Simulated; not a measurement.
# Mn3GaC (Pm-3m): equation of state

How stiff is Mn3GaC (Pm-3m)? Energies and pressures are computed at volumes on both sides of the relaxed cell and fitted.

Computed with an electronic-structure code (DFT PBE, scalar-relativistic, plane waves, PAW, unless a step's input says otherwise).

Spin polarisation is switched off on purpose; where the compound carries moments, volume, stiffness and gap are then not the real material's.

### Step 1. The system as given

It takes space group Pm-3m (No. 221, cubic). The conventional cell has a = 3.778 Å, b = 3.778 Å, c = 3.778 Å, α = 90.00°, β = 90.00°, γ = 90.00°. Mn (site symmetry 4/mmm) has 2 C at 1.89 Å as nearest neighbours. Around Ga (site symmetry m-3m) lie 12 Mn at 2.67 Å. C (site symmetry m-3m) has 6 Mn at 1.89 Å as nearest neighbours.

Structure file:

```cif
data_structure
_symmetry_space_group_name_H-M 'Pm-3m'
_symmetry_Int_Tables_number 221
_cell_length_a 3.7785
_cell_length_b 3.7785
_cell_length_c 3.7785
_cell_angle_alpha 90.000
_cell_angle_beta 90.000
_cell_angle_gamma 90.000
_cell_volume 53.94
loop_
_atom_site_label
_atom_site_type_symbol
_atom_site_symmetry_multiplicity
_atom_site_Wyckoff_symbol
_atom_site_fract_x
_atom_site_fract_y
_atom_site_fract_z
_atom_site_occupancy
Mn1 Mn 3 c 0.00000 0.50000 0.50000 1
Ga1 Ga 1 a 0.00000 0.00000 0.00000 1
C1 C 1 b 0.50000 0.50000 0.50000 1
```

This cell comes from an earlier session at PBE: 10.789 Å³/atom at -0.01 GPa, on a 10×10×10 mesh.

Volume factors to run: 0.980, 1.020, 0.960, 1.040.

### Step 2. At 0.980 of the relaxed volume

The input, input.yaml:

```yaml
crystal:
  lattice:
    - [3.753114919, 0.0, 0.0]
    - [0.0, 3.753114919, 0.0]
    - [0.0, 0.0, 3.753114919]
  atoms:
    - { symbol: Mn, position: [0.0, 0.5, 0.5] }
    - { symbol: Mn, position: [0.5, 0.0, 0.5] }
    - { symbol: Mn, position: [0.5, 0.5, 0.0] }
    - { symbol: Ga, position: [0.0, 0.0, 0.0] }
    - { symbol: C, position: [0.5, 0.5, 0.5] }
basis:
  ecutwfc: 420
  ecutrho_ratio: 4
kpoints:
  mp_grid: { grid: [10, 10, 10] }
hamiltonian:
  xc: pbe
scf:
  occupations: { method: gaussian, width: 0.05 }
output:
  forces: true
  stress: true
  eigenvalues: true
```

Launch:

```console
dft run input.yaml --threads 2 --pin off --max-ram 5120MiB --backend cpu --events-out ev --progress --plain --runs-dir out
```

The runs that follow: At 1.020 of the relaxed volume; Scaling the volume by 0.960; At 1.040 of the relaxed volume.

Before running it: what results should come out? Wanted: V0; B0; B0′; scatter of the fit.

As calculated:

```
          quantity           value
                V0  10.787 Å³/atom
                B0         240 GPa
               B0′             4.5
scatter of the fit  0.000 meV/atom
```

In words: A third-order Birch–Murnaghan fit puts the minimum at 10.79 Å³/atom with a bulk modulus of 240 GPa, a stiff solid. One per cent of compression takes about 2.4 GPa. These are values at 0 K without zero-point motion. Spin polarisation wasn't allowed in this run.

Cost: 5 of the runs behind this (inputs of 5 atoms) needed 3.9 to 46 s of wall time each (median 4 s), on 2 threads of Arm Neoverse V1. The hosts were shared with other jobs. The program was a development build.
